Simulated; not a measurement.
**4 CH3Cl + 4 H2O in a periodic box: molecular dynamics**

The plan is to see how the packed molecules move, order and perhaps react. The start is relaxed first. Runs: 220 steps of 0.75 fs under a Langevin thermostat at 350 K; 200 steps of 0.5 fs under a Langevin thermostat and barostat at 350 K and 5 GPa. The molecules were packed at random to 0.932 g/cm³.

All numbers below are computed with an electronic-structure code (DFT PBE+D3(BJ), plane waves, PAW, scalar-relativistic, no spin polarisation).

### 1 The starting structure

The cell holds 32 atoms (C4H20Cl4O4): a = 7.873 Å, b = 7.873 Å, c = 7.873 Å, α = 90.00°, β = 90.00°, γ = 90.00°.

Its coordinates follow in the input file.

### 2 Preparing the start

File input.yaml:

```yaml
accuracy: low
crystal:
  lattice:
    - [7.872994, 0.0, 0.0]
    - [0.0, 7.872994, 0.0]
    - [0.0, 0.0, 7.872994]
  atoms:
    - { symbol: C, position: [0.2330061, 0.6849115, 0.0608046] }
    - { symbol: Cl, position: [0.3687162, 0.7201062, 0.2377448] }
    - { symbol: H, position: [0.2605637, 0.7793235, -0.0362989] }
    - { symbol: H, position: [0.2560043, 0.5579652, 0.011228] }
    - { symbol: H, position: [0.1016145, 0.696482, 0.1020902] }
    - { symbol: C, position: [0.6620814, 0.4194922, 0.8042834] }
    - { symbol: Cl, position: [0.5651872, 0.3894591, 1.0059595] }
    - { symbol: H, position: [0.6387675, 0.5490604, 0.7622037] }
    - { symbol: H, position: [0.7979903, 0.3973312, 0.8161061] }
    - { symbol: H, position: [0.6072013, 0.3299745, 0.714412] }
    - { symbol: C, position: [0.0182094, 0.0630571, 0.4360448] }
    - { symbol: Cl, position: [0.0165325, 0.2577979, 0.3218655] }
    - { symbol: H, position: [-0.0885814, -0.0142021, 0.3944648] }
    - { symbol: H, position: [0.1370076, -0.0028204, 0.410564] }
    - { symbol: H, position: [0.0072007, 0.0901962, 0.5711166] }
    - { symbol: C, position: [0.6643314, 0.9691278, 0.7822851] }
    - { symbol: Cl, position: [0.742933, 1.0426132, 0.9807427] }
    - { symbol: H, position: [0.6985292, 1.0601395, 0.6840531] }
    - { symbol: H, position: [0.720804, 0.8460808, 0.7544931] }
    - { symbol: H, position: [0.526842, 0.9573916, 0.7900977] }
    - { symbol: O, position: [0.3613385, 0.7228238, 0.6582629] }
    - { symbol: H, position: [0.3809365, 0.7888803, 0.5563448] }
    - { symbol: H, position: [0.2950754, 0.6268069, 0.6192143] }
    - { symbol: O, position: [0.8632332, 0.5882248, 0.2505626] }
    - { symbol: H, position: [0.902711, 0.4978556, 0.1770115] }
    - { symbol: H, position: [0.7708323, 0.537045, 0.3136304] }
    - { symbol: O, position: [0.1136619, 0.1263189, 0.8508206] }
    - { symbol: H, position: [0.1437819, 0.2254183, 0.7844359] }
    - { symbol: H, position: [0.1292567, 0.032421, 0.7728794] }
    - { symbol: O, position: [0.8888954, 0.6225005, 0.5941078] }
    - { symbol: H, position: [0.9545081, 0.5234357, 0.5622331] }
    - { symbol: H, position: [0.781619, 0.6071449, 0.5358771] }
basis:
  ecutwfc: 420.0
kpoints:
  mp_grid: { grid: [1, 1, 1] }
hamiltonian:
  xc: pbe
  dispersion: d3bj
scf:
  occupations: { method: fermi_dirac, width: 0.05 }
  lower_state_search: "off"
relax:
  f_tol: 0.3
  max_steps: 15
  adjacent_minimum: "off"
```

The run is started by

```
$ dft run input.yaml --threads 1 --pin off --max-ram 3072MiB --backend cpu --events-out ev --progress --plain --runs-dir out
```

The log of the run, cut to the lines that bear on the results:

```text
Warning: RAYON_NUM_THREADS=1 ignored (pool sized by the plan → 1); use --threads N
[...]
Pseudopotentials: kind: paw
Pseudopotential: C, paw, valence charge 4, recommended cutoff 420 eV (normal), C.paw
Pseudopotential: Cl, paw, valence charge 7, recommended cutoff 420 eV (normal), Cl.paw
Pseudopotential: H, paw, valence charge 1, recommended cutoff 420 eV (normal), H.paw
Pseudopotential: O, paw, valence charge 6, recommended cutoff 420 eV (normal), O.paw
Functional definition: PBE
[...]
Crystal: 32 atoms, lattice volume = 488.000 Å³
Basis set: ecut = 420 eV, 9627 PW (Γ), exchange–correlation on 108×108×108 points (8 copies of the dense FFT grid, shifted against one another)
[...]
Space group: P1 (ITA 1), of the structure as read, at distance tolerance 7.9e-5 Å
k-points: 1
[...]
SCF iter   1: F=—  HF=-7914.726077 eV  |F-HF|=—  |Δ(HF+E_count)|=         —  Δρ=2.39e-3  dr2=4.39e-2  ethr=1.77e-3  ⟨swp⟩=6.0  Hψ=354  notcnv=0  defer=13
[...]
relax step   1: F+E_penalty+E_count = -7914.71394524 eV  Δ(F+E_penalty+E_count) = +0.000e0 eV  max|allowed force component| = 5.434e-1 eV/Å  Δτ_max = 0.0000 Å  (6 SCF iters, dr2 threshold 1.00e-4 eV, accepted)
[...]
relax step   4: F+E_penalty+E_count = -7915.56036635 eV  Δ(F+E_penalty+E_count) = -2.448e-1 eV  max|allowed force component| = 7.622e-1 eV/Å  Δτ_max = 0.2000 Å  (6 SCF iters, dr2 threshold 1.00e-4 eV, accepted)
[...]
relax step   5: F+E_penalty+E_count = -7915.72056239 eV  Δ(F+E_penalty+E_count) = -1.602e-1 eV  max|allowed force component| = 7.850e-1 eV/Å  Δτ_max = 0.1950 Å  (6 SCF iters, dr2 threshold 1.00e-4 eV, accepted)
[...]
```

### 3 More of the same log: start relaxed

Output, continued:

```text
relax step   6: F+E_penalty+E_count = -7915.88816148 eV  Δ(F+E_penalty+E_count) = -1.676e-1 eV  max|allowed force component| = 9.774e-1 eV/Å  Δτ_max = 0.1952 Å  (6 SCF iters, dr2 threshold 1.00e-4 eV, accepted)
preconditioner: auto → Resta (q_TF=auto, 2.051 Å⁻¹)  ε∞=2.2  [insulator: Δε(μ)=4.867 eV  Ē_g=13.474 eV  σ=0.050 eV  W_gap=1.00  n_scr=80 (ndim 8)  ℏωp=15.0 eV  f_vac=0.286  D(μ)=0.00/eV (n_scr^D=0)  ε∞_Penn≈2.2]
relax step   7: F+E_penalty+E_count = -7916.05719816 eV  Δ(F+E_penalty+E_count) = -1.690e-1 eV  max|allowed force component| = 6.939e-1 eV/Å  Δτ_max = 0.1950 Å  (5 SCF iters, dr2 threshold 1.00e-4 eV, accepted)
preconditioner: auto → Resta (q_TF=auto, 2.051 Å⁻¹)  ε∞=2.1  [insulator: Δε(μ)=4.980 eV  Ē_g=14.732 eV  σ=0.050 eV  W_gap=1.00  n_scr=80 (ndim 8)  ℏωp=15.8 eV  f_vac=0.286  D(μ)=0.00/eV (n_scr^D=0)  ε∞_Penn≈2.1]
relax step   8: F+E_penalty+E_count = -7916.22462311 eV  Δ(F+E_penalty+E_count) = -1.674e-1 eV  max|allowed force component| = 9.511e-1 eV/Å  Δτ_max = 0.1947 Å  (5 SCF iters, dr2 threshold 1.00e-4 eV, accepted)
preconditioner: auto → Resta (q_TF=auto, 2.051 Å⁻¹)  ε∞=2.1  [insulator: Δε(μ)=5.084 eV  Ē_g=14.749 eV  σ=0.050 eV  W_gap=1.00  n_scr=80 (ndim 8)  ℏωp=15.8 eV  f_vac=0.289  D(μ)=0.00/eV (n_scr^D=0)  ε∞_Penn≈2.1]
relax step   9: F+E_penalty+E_count = -7916.38957134 eV  Δ(F+E_penalty+E_count) = -1.649e-1 eV  max|allowed force component| = 7.259e-1 eV/Å  Δτ_max = 0.2000 Å  (6 SCF iters, dr2 threshold 1.00e-4 eV, accepted)
preconditioner: auto → Resta (q_TF=auto, 2.051 Å⁻¹)  ε∞=2.1  [insulator: Δε(μ)=5.112 eV  Ē_g=14.754 eV  σ=0.050 eV  W_gap=1.00  n_scr=80 (ndim 8)  ℏωp=15.8 eV  f_vac=0.293  D(μ)=0.00/eV (n_scr^D=0)  ε∞_Penn≈2.1]
relax step  10: F+E_penalty+E_count = -7916.53264130 eV  Δ(F+E_penalty+E_count) = -1.431e-1 eV  max|allowed force component| = 1.388e0 eV/Å  Δτ_max = 0.1976 Å  (6 SCF iters, dr2 threshold 1.00e-4 eV, accepted)
preconditioner: auto → Resta (q_TF=auto, 2.051 Å⁻¹)  ε∞=2.2  [insulator: Δε(μ)=5.116 eV  Ē_g=14.509 eV  σ=0.050 eV  W_gap=1.00  n_scr=80 (ndim 8)  ℏωp=15.6 eV  f_vac=0.297  D(μ)=0.00/eV (n_scr^D=0)  ε∞_Penn≈2.2]
relax step  11: F+E_penalty+E_count = -7916.66443164 eV  Δ(F+E_penalty+E_count) = -1.318e-1 eV  max|allowed force component| = 6.540e-1 eV/Å  Δτ_max = 0.2000 Å  (6 SCF iters, dr2 threshold 1.00e-4 eV, accepted)
preconditioner: auto → Resta (q_TF=auto, 2.051 Å⁻¹)  ε∞=2.2  [insulator: Δε(μ)=4.964 eV  Ē_g=14.188 eV  σ=0.050 eV  W_gap=1.00  n_scr=80 (ndim 8)  ℏωp=15.4 eV  f_vac=0.296  D(μ)=0.00/eV (n_scr^D=0)  ε∞_Penn≈2.2]
relax step  12: F+E_penalty+E_count = -7916.71745778 eV  Δ(F+E_penalty+E_count) = -5.303e-2 eV  max|allowed force component| = 4.332e-1 eV/Å  Δτ_max = 0.1926 Å  (6 SCF iters, dr2 threshold 9.49e-5 eV, accepted)
preconditioner: auto → Resta (q_TF=auto, 2.051 Å⁻¹)  ε∞=2.2  [insulator: Δε(μ)=4.925 eV  Ē_g=13.897 eV  σ=0.050 eV  W_gap=1.00  n_scr=80 (ndim 8)  ℏωp=15.2 eV  f_vac=0.294  D(μ)=0.00/eV (n_scr^D=0)  ε∞_Penn≈2.2]
relax step  13: F+E_penalty+E_count = -7916.76856000 eV  Δ(F+E_penalty+E_count) = -5.110e-2 eV  max|allowed force component| = 1.044e-1 eV/Å  Δτ_max = 0.2000 Å  (9 SCF iters, accepted)
Free energy (F): -7916.768560 eV
Harris-Foulkes:  -7916.768560 eV  (|F-HF|=1.04e-8)
Internal energy: -7916.768560 eV  (E = F + TS)
E sigma→0 (E₀):  -7916.768560 eV
Fermi energy:    -0.084273 eV
--- Per-component energies (eV) ---
  E_band       = -770.114590
  E_kinetic    = 1977.057854
  E_local      = -5830.940436  (includes V_loc(G=0)·N_el)
  E_nonlocal   = 449.402395
  E_hartree    = 2066.127767
  E_xc         = -1088.451738
  E_vxc        = -1324.300395  (∫ρ·V_xc dr)
  E_paw        = -3679.831821  (= ΣΔE_a)
  E_vpaw       = -173.577608  (= ΣTr[D̂ρ^β])
  E_aug_tail   = -0.015818  (compensation charges beyond the density's cutoff)
  E_ewald      = -1808.866924
  E_disp       = -1.249840  (pairwise vdW)
  E_smearing   = -0.000000  (= −TS)
  E_closure    = -0.000000  (closes the sum)
  Σ components = -7916.768560   (vs F -7916.768560, Δ=0.00e0)
--- Forces (eV/Å), atoms counted from 1 ---
  atom   1  C     -0.01162963     0.00483881     0.05281513
  atom   2  Cl    -0.01254659    -0.00926510    -0.03920373
  atom   3  H      0.01060216    -0.00159758    -0.00263593
  atom   4  H      0.01366557     0.00290829     0.00326324
  atom   5  H      0.00321193    -0.01356914    -0.02182993
  atom   6  C     -0.00637199    -0.01272777    -0.02073676
  atom   7  Cl     0.04874396     0.03284373    -0.00252184
  atom   8  H     -0.00875436    -0.03984118     0.01253512
  atom   9  H     -0.03841545    -0.00839849     0.00616310
[...]
  atom  10  H      0.00246381     0.01977067     0.05831766
  atom  11  C     -0.01264900     0.02055827    -0.02284605
  atom  12  Cl     0.00659442    -0.03385965    -0.01111934
  atom  13  H      0.00773423     0.01016127     0.01699450
  atom  14  H     -0.00878254     0.02363135    -0.00208011
  atom  15  H     -0.00582870     0.01038975    -0.00872716
  atom  16  C      0.01725606     0.02734520     0.01425265
  atom  17  Cl    -0.02055573    -0.04150382    -0.05272565
  atom  18  H      0.01706373    -0.04967383     0.02276914
  atom  19  H      0.00839670     0.04253267    -0.03141375
  atom  20  H      0.01131005    -0.00003828    -0.00147067
  atom  21  O     -0.01109190     0.01221099     0.00981475
  atom  22  H      0.00948689     0.01472157    -0.00702284
  atom  23  H     -0.00277208    -0.01082112     0.01811266
  atom  24  O     -0.08024284    -0.06700441    -0.02796326
  atom  25  H      0.01786388     0.08534939     0.01041590
  atom  26  H      0.06024497     0.01127376     0.04860145
  atom  27  O      0.09885407     0.03102490     0.01201310
  atom  28  H     -0.10436575    -0.05147237    -0.05301106
  atom  29  H     -0.00568986     0.01609855     0.00189392
  atom  30  O      0.01608977    -0.06923975    -0.03833026
  atom  31  H      0.00412813     0.02727501     0.04077408
  atom  32  H     -0.02399476     0.01609863     0.01494354
  max |Σ_I F_I| component: 4.16e-5 eV/Å
--- Relaxed structure (13 steps of the walk, 13 accepted, 0 SCFs on fresh bases) ---
  F+E_penalty+E_count = -7916.76856000 eV   max|allowed force component| = 1.044e-1 eV/Å
  atoms:
    - { symbol: C, position: [0.23814903160217127, 0.695194948387276, 0.09733840769679804] }
    - { symbol: Cl, position: [0.3908694806835146, 0.7684927369681918, 0.25225544041691894] }
    - { symbol: H, position: [0.26436841751377266, 0.7601974969895189, -0.022726421499539802] }
    - { symbol: H, position: [0.25467851798697283, 0.5580510444244952, 0.08425073446072306] }
    - { symbol: H, position: [0.11123372719053609, 0.7259207769288959, 0.14483155850231078] }
    - { symbol: C, position: [0.6390336921293804, 0.4314202781755652, 0.8228455819736511] }
    - { symbol: Cl, position: [0.5085181406462191, 0.3188188641503546, 0.9730342629391147] }
    - { symbol: H, position: [0.6150739249875783, 0.5671147870646858, 0.8382347415199966] }
    - { symbol: H, position: [0.7720237313651827, 0.401459622211503, 0.8496013478211626] }
    - { symbol: H, position: [0.6038703137049175, 0.3899053064671519, 0.6948409096002922] }
    - { symbol: C, position: [0.004796682250133716, 0.06657659890529188, 0.38536481312153154] }
    - { symbol: Cl, position: [0.05668664935797457, 0.2732921261982461, 0.30245532833651545] }
    - { symbol: H, position: [-0.12005639179698023, 0.03132449910762462, 0.33612457577575405] }
    - { symbol: H, position: [0.10244498002198531, -0.02163649390144148, 0.34095043402580844] }
    - { symbol: H, position: [0.007303934492597221, 0.07588966190456158, 0.5238193409078175] }
    - { symbol: C, position: [0.6857315610000418, 0.9223978226535784, 0.7886873847946952] }
    - { symbol: Cl, position: [0.7873615258726394, 0.9243081066914559, 0.9923239311823143] }
    - { symbol: H, position: [0.7138615100957738, 1.0425886748354427, 0.7248224628482164] }
    - { symbol: H, position: [0.7376687615161461, 0.8149076789295833, 0.7174849605370226] }
    - { symbol: H, position: [0.5488644896984185, 0.9081158185754845, 0.8074360501110733] }
    - { symbol: O, position: [0.2563691193150512, 0.7874218112651749, 0.6663355233975485] }
    - { symbol: H, position: [0.3109882023828531, 0.7838303687344117, 0.5551340140404302] }
    - { symbol: H, position: [0.1490404891022948, 0.7243005914934524, 0.6459740357574321] }
    - { symbol: O, position: [0.8161372412205344, 0.6045647228266243, 0.27595913559067686] }
    - { symbol: H, position: [0.8199123128258486, 0.48355825073333053, 0.2491138256255041] }
    - { symbol: H, position: [0.707060561450878, 0.644738298477319, 0.23268164020598273] }
    - { symbol: O, position: [0.17057786755488463, 0.12739869253293912, 0.767046206944023] }
    - { symbol: H, position: [0.2665637273295013, 0.1785140883117452, 0.8263101956282313] }
    - { symbol: H, position: [0.20797170778071689, 0.01153145732031175, 0.7382082004100816] }
    - { symbol: O, position: [0.9681263278658571, 0.5965232835781765, 0.5966915377152995] }
    - { symbol: H, position: [1.0145291585455682, 0.4822405277303049, 0.586099315883078] }
    - { symbol: H, position: [0.9110314043070334, 0.6134006513287397, 0.4861117237295321] }
```

It took 36 s on 1 thread of Arm Neoverse V2, shared host; peak memory 0.46 GiB.

Step by step:

```
step  energy from step 1 (eV/cell)  largest force component (eV/Å)
   1                        0.0000                          0.5434
   2                       -0.3956                          0.9094
   3                       -0.6016                          1.1434
   4                       -0.8464                          0.7622
   5                       -1.0066                          0.7850
   6                       -1.1742                          0.9774
   7                       -1.3433                          0.6939
   8                       -1.5107                          0.9511
   9                       -1.6756                          0.7259
  10                       -1.8187                          1.3881
  11                       -1.9505                          0.6540
  12                       -2.0035                          0.4332
  13                       -2.0546                          0.1044
```

Step 1 is the start.

Largest move: H23, 1.40 Å.

### 4 Run 1

220 steps of 0.75 fs under a Langevin thermostat at 350 K, from the relaxed start.

File input.yaml:

```yaml
accuracy: low
crystal:
  lattice:
    - [7.872994, 0.0, 0.0]
    - [0.0, 7.872994, 0.0]
    - [0.0, 0.0, 7.872994]
  atoms:
    - { symbol: C, position: [0.23814903, 0.69519495, 0.09733841] }
    - { symbol: Cl, position: [0.39086948, 0.76849274, 0.25225544] }
    - { symbol: H, position: [0.26436842, 0.7601975, -0.02272642] }
    - { symbol: H, position: [0.25467852, 0.55805104, 0.08425073] }
    - { symbol: H, position: [0.11123373, 0.72592078, 0.14483156] }
    - { symbol: C, position: [0.63903369, 0.43142028, 0.82284558] }
    - { symbol: Cl, position: [0.50851814, 0.31881886, 0.97303426] }
    - { symbol: H, position: [0.61507392, 0.56711479, 0.83823474] }
    - { symbol: H, position: [0.77202373, 0.40145962, 0.84960135] }
    - { symbol: H, position: [0.60387031, 0.38990531, 0.69484091] }
    - { symbol: C, position: [0.00479668, 0.0665766, 0.38536481] }
    - { symbol: Cl, position: [0.05668665, 0.27329213, 0.30245533] }
    - { symbol: H, position: [-0.12005639, 0.0313245, 0.33612458] }
    - { symbol: H, position: [0.10244498, -0.02163649, 0.34095043] }
    - { symbol: H, position: [0.00730393, 0.07588966, 0.52381934] }
    - { symbol: C, position: [0.68573156, 0.92239782, 0.78868738] }
    - { symbol: Cl, position: [0.78736153, 0.92430811, 0.99232393] }
    - { symbol: H, position: [0.71386151, 1.04258867, 0.72482246] }
    - { symbol: H, position: [0.73766876, 0.81490768, 0.71748496] }
    - { symbol: H, position: [0.54886449, 0.90811582, 0.80743605] }
    - { symbol: O, position: [0.25636912, 0.78742181, 0.66633552] }
    - { symbol: H, position: [0.3109882, 0.78383037, 0.55513401] }
    - { symbol: H, position: [0.14904049, 0.72430059, 0.64597404] }
    - { symbol: O, position: [0.81613724, 0.60456472, 0.27595914] }
    - { symbol: H, position: [0.81991231, 0.48355825, 0.24911383] }
    - { symbol: H, position: [0.70706056, 0.6447383, 0.23268164] }
    - { symbol: O, position: [0.17057787, 0.12739869, 0.76704621] }
    - { symbol: H, position: [0.26656373, 0.17851409, 0.8263102] }
    - { symbol: H, position: [0.20797171, 0.01153146, 0.7382082] }
    - { symbol: O, position: [0.96812633, 0.59652328, 0.59669154] }
    - { symbol: H, position: [1.01452916, 0.48224053, 0.58609932] }
    - { symbol: H, position: [0.9110314, 0.61340065, 0.48611172] }
basis:
  ecutwfc: 420.0
kpoints:
  mp_grid: { grid: [1, 1, 1] }
hamiltonian:
  xc: pbe
  dispersion: d3bj
scf:
  occupations: { method: fermi_dirac, width: 0.05 }
  lower_state_search: "off"
md:
  timestep: 0.75
  n_steps: 220
  ensemble: nvt_langevin
  temperature: 350.0
  initial_velocities: maxwell_boltzmann
  seed: 721297
  friction: 0.02
```

The run is started by

```
$ dft run input.yaml --threads 1 --pin off --max-ram 3072MiB --backend cpu --events-out ev --progress --plain --runs-dir out
```

The log of the run, cut to the lines that bear on the results:

```text
Warning: md: disabling space-group detection — thermal motion breaks the input geometry's symmetry, so no spatial operation reduces the k-mesh or symmetrises the density; time reversal is kept, so that k and −k are solved as one point where they differ and the mesh holds both, and exact [...]
Warning: RAYON_NUM_THREADS=1 ignored (pool sized by the plan → 1); use --threads N
[...]
[... 3 set-up lines as earlier in the session ...]
[...]
md step     3: t =     2.25 fs  T =   277.1 K  F+E_penalty+E_count = -7916.40963794 eV  E_kin = 1.146304 eV  (8 SCF iters, 3 dispersion substeps)
[...]
md step     6: t =     4.50 fs  T =   306.5 K  F+E_penalty+E_count = -7916.28180705 eV  E_kin = 1.267940 eV  (6 SCF iters, 3 dispersion substeps)
[...]
md step     9: t =     6.75 fs  T =   239.6 K  F+E_penalty+E_count = -7916.07571412 eV  E_kin = 0.990887 eV  (6 SCF iters, 3 dispersion substeps)
[...]
md step    11: t =     8.25 fs  T =   246.0 K  F+E_penalty+E_count = -7916.05786666 eV  E_kin = 1.017560 eV  (6 SCF iters, 3 dispersion substeps)
md step    12: t =     9.00 fs  T =   274.2 K  F+E_penalty+E_count = -7916.13019711 eV  E_kin = 1.134165 eV  (7 SCF iters, 3 dispersion substeps)
```

### 5 The output, continued: dynamics from the start

The log, continued, cut to the lines that bear on the results:

```text
md step    13: t =     9.75 fs  T =   294.1 K  F+E_penalty+E_count = -7916.20078822 eV  E_kin = 1.216331 eV  (6 SCF iters, 3 dispersion substeps)
[...]
md step    28: t =    21.00 fs  T =   302.3 K  F+E_penalty+E_count = -7916.03159112 eV  E_kin = 1.250534 eV  (6 SCF iters, 3 dispersion substeps)
[...]
md step    43: t =    32.25 fs  T =   266.2 K  F+E_penalty+E_count = -7915.90540289 eV  E_kin = 1.101192 eV  (7 SCF iters, 3 dispersion substeps)
[...]
  atom   3  H     -0.12181880     0.41666844    -0.09042281
  atom   4  H      0.04313366    -0.25198319    -0.49076694
  atom   5  H      0.22969534    -0.16711115     0.17597384
  atom   6  C     -0.29732671     1.59892867     1.10175675
  atom   7  Cl     0.10314933    -0.03658669    -0.32526349
  atom   8  H      0.05681348    -0.88380949    -0.31566695
[...]
--- MD trajectory: 220 steps, t = 0.0 → 165.0 fs ---
  final state: T = 440.3 K   F+E_penalty+E_count = -7915.72739292 eV   E_kin = 1.821076 eV
```

Run time: 7.9 min. Hardware: 1 thread of Arm Neoverse V2, shared host; peak memory 0.48 GiB.

(Continued in part 2 of 3.)
